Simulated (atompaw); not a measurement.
**Rh: generating and testing a PAW (atompaw) potential**

Aim: build the potential from the settings below, then test how well it stands in for the atom: scattering, ghost states and the plane-wave cutoff that it needs.

The numbers are computed with atompaw 4.2.0.5 (LDA (PW92), scalar-relativistic, spin-unpolarised reference atom).

4 further runs of the same task are left out: 4 set aside as unsound or not needed.

## (1) The design

Typed settings, in words:

```
element                 : rhodium (Rh, Z = 45)
type                    : PAW
frozen core             : [Kr]
valence charge          : 9
reference configuration : 4d8 5s1 5p0
partial waves           : 5s (bound): rc 3.00 bohr; 5s channel at 2.4 Ry: rc 3.00 bohr; 5p (bound, empty): rc 3.00 bohr; 5p channel at 2.58 Ry: rc 3.00 bohr; 4d (bound): rc 1.50 bohr; 4d channel at 2.3 Ry: rc 1.50 bohr
local potential         : bessel scheme, radius 2.50 bohr
core correction         : smooth core density matched at 2.25 bohr
augmentation charge     : sinc compensation charge, radius 2.70 bohr; PAW radius 3.00 bohr; waves and projectors: custom polynom vanderbiltortho
```

The outer shells as boxes (Hund's rule for the drawing; the calculation is spin-unpolarised):

```
[Kr] core
4d [↑↓][↑↓][↑↓][↑ ][↑ ]
5s [↑ ]
5p [  ][  ][  ]
```

An earlier all-electron run gives the scale for the radii.

All-electron outer shells of the reference configuration (LDA (PW92), scalar-relativistic, ld1.x):

| shell | level (eV) | outermost node (bohr) | outermost maximum (bohr) |
| --- | --- | --- | --- |
| 4s | -82.55 | 0.47 | 0.88 |
| 4p | -50.53 | 0.47 | 0.94 |
| 4d | -6.15 | 0.46 | 1.15 |
| 5s | -4.59 | 1.19 | 2.63 |
| 5p | -0.97 | 1.35 | 3.78 |

## (2) Generation

Rh.input reads:

```
Rh 45
LDA-PW scalarrelativistic loggrid 1500 logderivrange -2 5 176
5 5 4 0 0 0
5 0 1
5 1 0
4 2 8
0 0 0
c
c
c
c
v
c
c
c
v
c
v
2
3.00 2.70 2.50 2.25
y
2.4
n
y
2.58
n
y
2.3
n
custom polynom vanderbiltortho sinc
bessel
3.00
3.00
3.00
3.00
1.50
1.50
PWSCFOUT
UPFDX 0.0125d0 UPFXMIN -7.d0 UPFZMESH 45.d0
END
```

Command:

```bash
$ atompaw < Rh.input > Rh.log
```

What the program wrote to the file Rh (summary file):

```text
 Completed calculations for Rh (AE)

 Exchange-correlation type: LDA, Perdew-Wang correlation

 Radial integration grid is logarithmic 
 r0 =   1.9184428E-04 h =   8.6329924E-03   n =      1500 rmax =   8.0000000E+01

 Scalar relativistic calculation

 AEatom converged in  30 iterations
   nz     =  45.00
   delta  =       5.442729596775E-17

 All Electron Orbital energies:         
  n  l      occupancy      energy
  1  0      2.0000000E+00 -1.6911347E+03
  2  0      2.0000000E+00 -2.4523537E+02
  3  0      2.0000000E+00 -4.3784244E+01
  4  0      2.0000000E+00 -6.0675431E+00
  5  0      1.0000000E+00 -3.3703001E-01
  2  1      6.0000000E+00 -2.1993307E+02
  3  1      6.0000000E+00 -3.5466189E+01
  4  1      6.0000000E+00 -3.7140473E+00
  5  1      0.0000000E+00 -7.1111395E-02
  3  2      1.0000000E+01 -2.2122290E+01
  4  2      8.0000000E+00 -4.5172463E-01

 Total energy
   Total                    :    -9559.00321477935177

 ---
 Completed calculations for Rh (SC)

 Exchange-correlation type: LDA, Perdew-Wang correlation

 Radial integration grid is logarithmic 
 r0 =   1.9184428E-04 h =   8.6329924E-03   n =      1500 rmax =   8.0000000E+01

 Scalar relativistic calculation

 SCatom converged in   1 iterations
   nz     =  45.00
   delta  =       5.740939945000E-17

 Valence Electron Orbital energies:         
  n  l      occupancy      energy
   5  0      1.0000000E+00 -3.3703001E-01
   5  1      0.0000000E+00 -7.1111395E-02
   4  2      8.0000000E+00 -4.5172463E-01

 Total energy
   Total                    :    -9559.00321478138903
   Valence                  :     -299.41095763407645

 PAW parameters: 
       lmax =            2
         rc =    3.0084594987461006     
        irc =         1120
   rc_shape =    2.7123767607410136     
    rc_vloc =    2.5095981426387830     
    rc_core =    2.2626085760786969     
   Vloc: truncated form - Vps(r)=A.sin(qr)/r for r<rc
   Projector type: polynomial pseudization + Vanderbilt ortho.
   Sinc^2 compensation charge shape zeroed at   2.7124E+00

 Number of basis functions     6
 No.   n  nodes  l      Energy         Cp coeff         Occ
  1    5    4    0   -0.3370300E+00  0.4039433E+02  0.1000000E+01
  2  999    5    0    0.2400000E+01  0.1135716E+01  0.0000000E+00
  3    5    3    1   -0.7111139E-01  0.2069247E+03  0.0000000E+00
  4  999    4    1    0.2580000E+01  0.8911414E+00  0.0000000E+00
  5    4    1    2   -0.4517246E+00 -0.1966697E+01  0.8000000E+01
  6  999    2    2    0.2300000E+01 -0.1891717E+01  0.0000000E+00

 Eigenvalues of overlap operator (in the basis of projectors):
    1        2.90712970E-02
    2        5.11482778E-02
    3        1.28056313E+00
    4        7.08133430E+00
    5        8.59686707E+00
    6        4.50021388E+01

 Orbital leakage outside PAW augmentation regions
   orb  is_core?  %out_of_sphere
   1 0    T           0.00
   2 0    T          -0.00
   3 0    T          -0.00
   4 0    T           0.01
   5 0    F          51.72
   2 1    T          -0.00
   3 1    T           0.00
   4 1    T           0.07
   5 1    F          83.29
   3 2    T           0.00
   4 2    F           5.84

 Summary of PAW energies
   Total valence energy     :   -299.41095970164861
   Smooth energy            :     34.90907391755640
   One center               :   -334.32003361920499
   Smooth kinetic           :     35.86430999830166
   Vloc energy              :      5.71408103464464
   Smooth exch-corr         :     -8.52164427627528
   One-center xc            :   -259.13436358484245
```

Wall time 4.4 s (1 thread, shared host).

Partial waves on a coarse radial grid (AE all-electron, PS pseudo):

| r (bohr) | 5p AE | 5p PS | 5s AE | 5s PS |
| --- | --- | --- | --- | --- |
| 0.115 | -0.0393 | 0.0009 | -0.1005 | 0.0308 |
| 0.231 | 0.0879 | 0.0037 | 0.1337 | 0.0622 |
| 0.346 | 0.0850 | 0.0082 | 0.1450 | 0.0936 |
| 0.462 | -0.0004 | 0.0148 | -0.0146 | 0.1258 |
| 0.577 | -0.0891 | 0.0232 | -0.1728 | 0.1584 |
| 0.692 | -0.1474 | 0.0336 | -0.2596 | 0.1917 |
| 0.808 | -0.1692 | 0.0461 | -0.2688 | 0.2260 |
| 0.923 | -0.1603 | 0.0606 | -0.2194 | 0.2605 |
| 1.038 | -0.1303 | 0.0771 | -0.1346 | 0.2954 |
| 1.154 | -0.0869 | 0.0958 | -0.0324 | 0.3308 |
| 1.269 | -0.0373 | 0.1161 | 0.0722 | 0.3657 |
| 1.385 | 0.0151 | 0.1383 | 0.1730 | 0.4003 |
| 1.500 | 0.0664 | 0.1619 | 0.2637 | 0.4336 |
| 1.615 | 0.1154 | 0.1866 | 0.3431 | 0.4653 |
| 1.731 | 0.1616 | 0.2124 | 0.4111 | 0.4953 |
| 1.846 | 0.2037 | 0.2384 | 0.4668 | 0.5225 |
| 1.962 | 0.2423 | 0.2647 | 0.5122 | 0.5469 |
| 2.077 | 0.2767 | 0.2903 | 0.5473 | 0.5677 |
| 2.192 | 0.3074 | 0.3151 | 0.5736 | 0.5847 |
| 2.308 | 0.3349 | 0.3387 | 0.5924 | 0.5978 |
| 2.423 | 0.3588 | 0.3605 | 0.6044 | 0.6067 |
| 2.538 | 0.3797 | 0.3803 | 0.6106 | 0.6115 |
| 2.654 | 0.3979 | 0.3981 | 0.6120 | 0.6122 |
| 2.769 | 0.4134 | 0.4134 | 0.6092 | 0.6093 |
| 2.885 | 0.4266 | 0.4266 | 0.6030 | 0.6030 |
| 3.000 | 0.4376 | 0.4376 | 0.5938 | 0.5938 |

## (3) Scattering by logarithmic derivatives

Taken from the files of the generation run. The phase is arctan(r·u′/u) with u = r·R, unwrapped, with energies in Ry. A pole is an energy at which the radial function vanishes at the test radius. The pseudo phase is shifted by a multiple of π to meet the all-electron one at the reference energy. Levels narrower than the energy grid can be missing from the poles. The last column is the largest difference on the grid between −1 and +1 Ry.

| channel | radius (bohr) | reference (Ry) | poles AE | poles PS | window around the reference with phases within 0.05 rad (Ry) | largest difference near zero (rad) |
| --- | --- | --- | --- | --- | --- | --- |
| s | 3.01 | -0.34 | 0.98 | 0.98 | below 3.5 | 0.001 |
| p | 3.01 | -0.07 | 1.96 | 1.95 | below 4.1 | 0.002 |
| d | 3.01 | -0.45 | -0.30, 3.83 | -0.30, 3.84 | the whole range | 0.001 |

Phases (rad) along the scan:

```
E (Ry)    p AE    p PS    s AE    s PS
 -2.00   1.315   1.313   1.274   1.274
 -1.52   1.270   1.268   1.196   1.196
 -1.04   1.194   1.192   1.019   1.018
 -0.56   1.035   1.034   0.336   0.335
 -0.08   0.545   0.545  -1.047  -1.047
  0.40  -0.740  -0.742  -1.419  -1.419
  0.88  -1.288  -1.289  -1.551  -1.552
  1.36  -1.464  -1.465  -1.630  -1.630
  1.84  -1.554  -1.555  -1.695  -1.696
  2.32  -1.617  -1.617  -1.770  -1.770
  2.80  -1.673  -1.673  -1.883  -1.884
  3.28  -1.736  -1.737  -2.137  -2.151
  3.76  -1.828  -1.840  -3.020  -3.199
  4.24  -2.016  -2.102  -4.102  -4.264
  4.72  -2.644  -3.459  -4.413  -4.567
```

## (4) Cutoff and ghost test in a Bessel basis

A separate test, outside the generator: the pseudo-atom's Hamiltonian at the reference potential is diagonalised in spherical Bessel functions j_l(qr) that vanish at 20 bohr, with q² up to the cutoff.

All-electron valence levels (Ry): 5s -0.3370, 5p -0.0711, 4d -0.4517. The lowest levels of each channel (Ry) by cutoff; the last column sums, over occupied levels, occupation times the distance from the level at 400 Ry. A positive value at high cutoff is not a bound level.

| cutoff (Ry) | s #1 | p #1 | d #1 | f #1 | Σ f·Δε (mRy) |
| --- | --- | --- | --- | --- | --- |
| 8 | -0.3370 | -0.0710 | 0.0493 | 0.1112 | 4008.3 |
| 15 | -0.3370 | -0.0711 | -0.0979 | 0.1112 | 2830.8 |
| 30 | -0.3370 | -0.0711 | -0.4301 | 0.1112 | 173.0 |
| 45 | -0.3370 | -0.0711 | -0.4505 | 0.1112 | 9.8 |
| 70 | -0.3370 | -0.0711 | -0.4516 | 0.1112 | 1.2 |
| 80 | -0.3370 | -0.0711 | -0.4516 | 0.1112 | 0.6 |
| 100 | -0.3370 | -0.0711 | -0.4517 | 0.1112 | 0.3 |
| 400 | -0.3370 | -0.0711 | -0.4517 | 0.1112 | 0.0 |

The sum stays within 10 mRy from 45 Ry and within 1 mRy from 80 Ry. The sum leaves out empty levels, which can need more. Ghost test: no level below the all-electron spectrum of its channel (s, p, d, f tested).

## (5) What came out

| quantity | value |
| --- | --- |
| cutoffs for 10 and 1 mRy, occupied levels | 45 Ry and 80 Ry |
| bound ghosts | none found |
| largest phase difference near zero energy, channels read | 0.002 rad |
| lowest eigenvalue of the overlap (Bessel basis) | 0.107 (s) |
| share of valence orbitals outside the PAW sphere | 5s 52 %, 5p 83 %, 4d 6 % |
| UPF file | written |

What this shows: By its cutoff, 45 Ry for the looser tolerance, it is of middling hardness. The slowest occupied level is 4d: taken alone it needs 55 Ry to come within 1 mRy, against 6 Ry or less for 5s. The Bessel-basis test finds no level below the valence levels. Near zero energy the phases of the channels with partial waves agree within 0.002 rad.
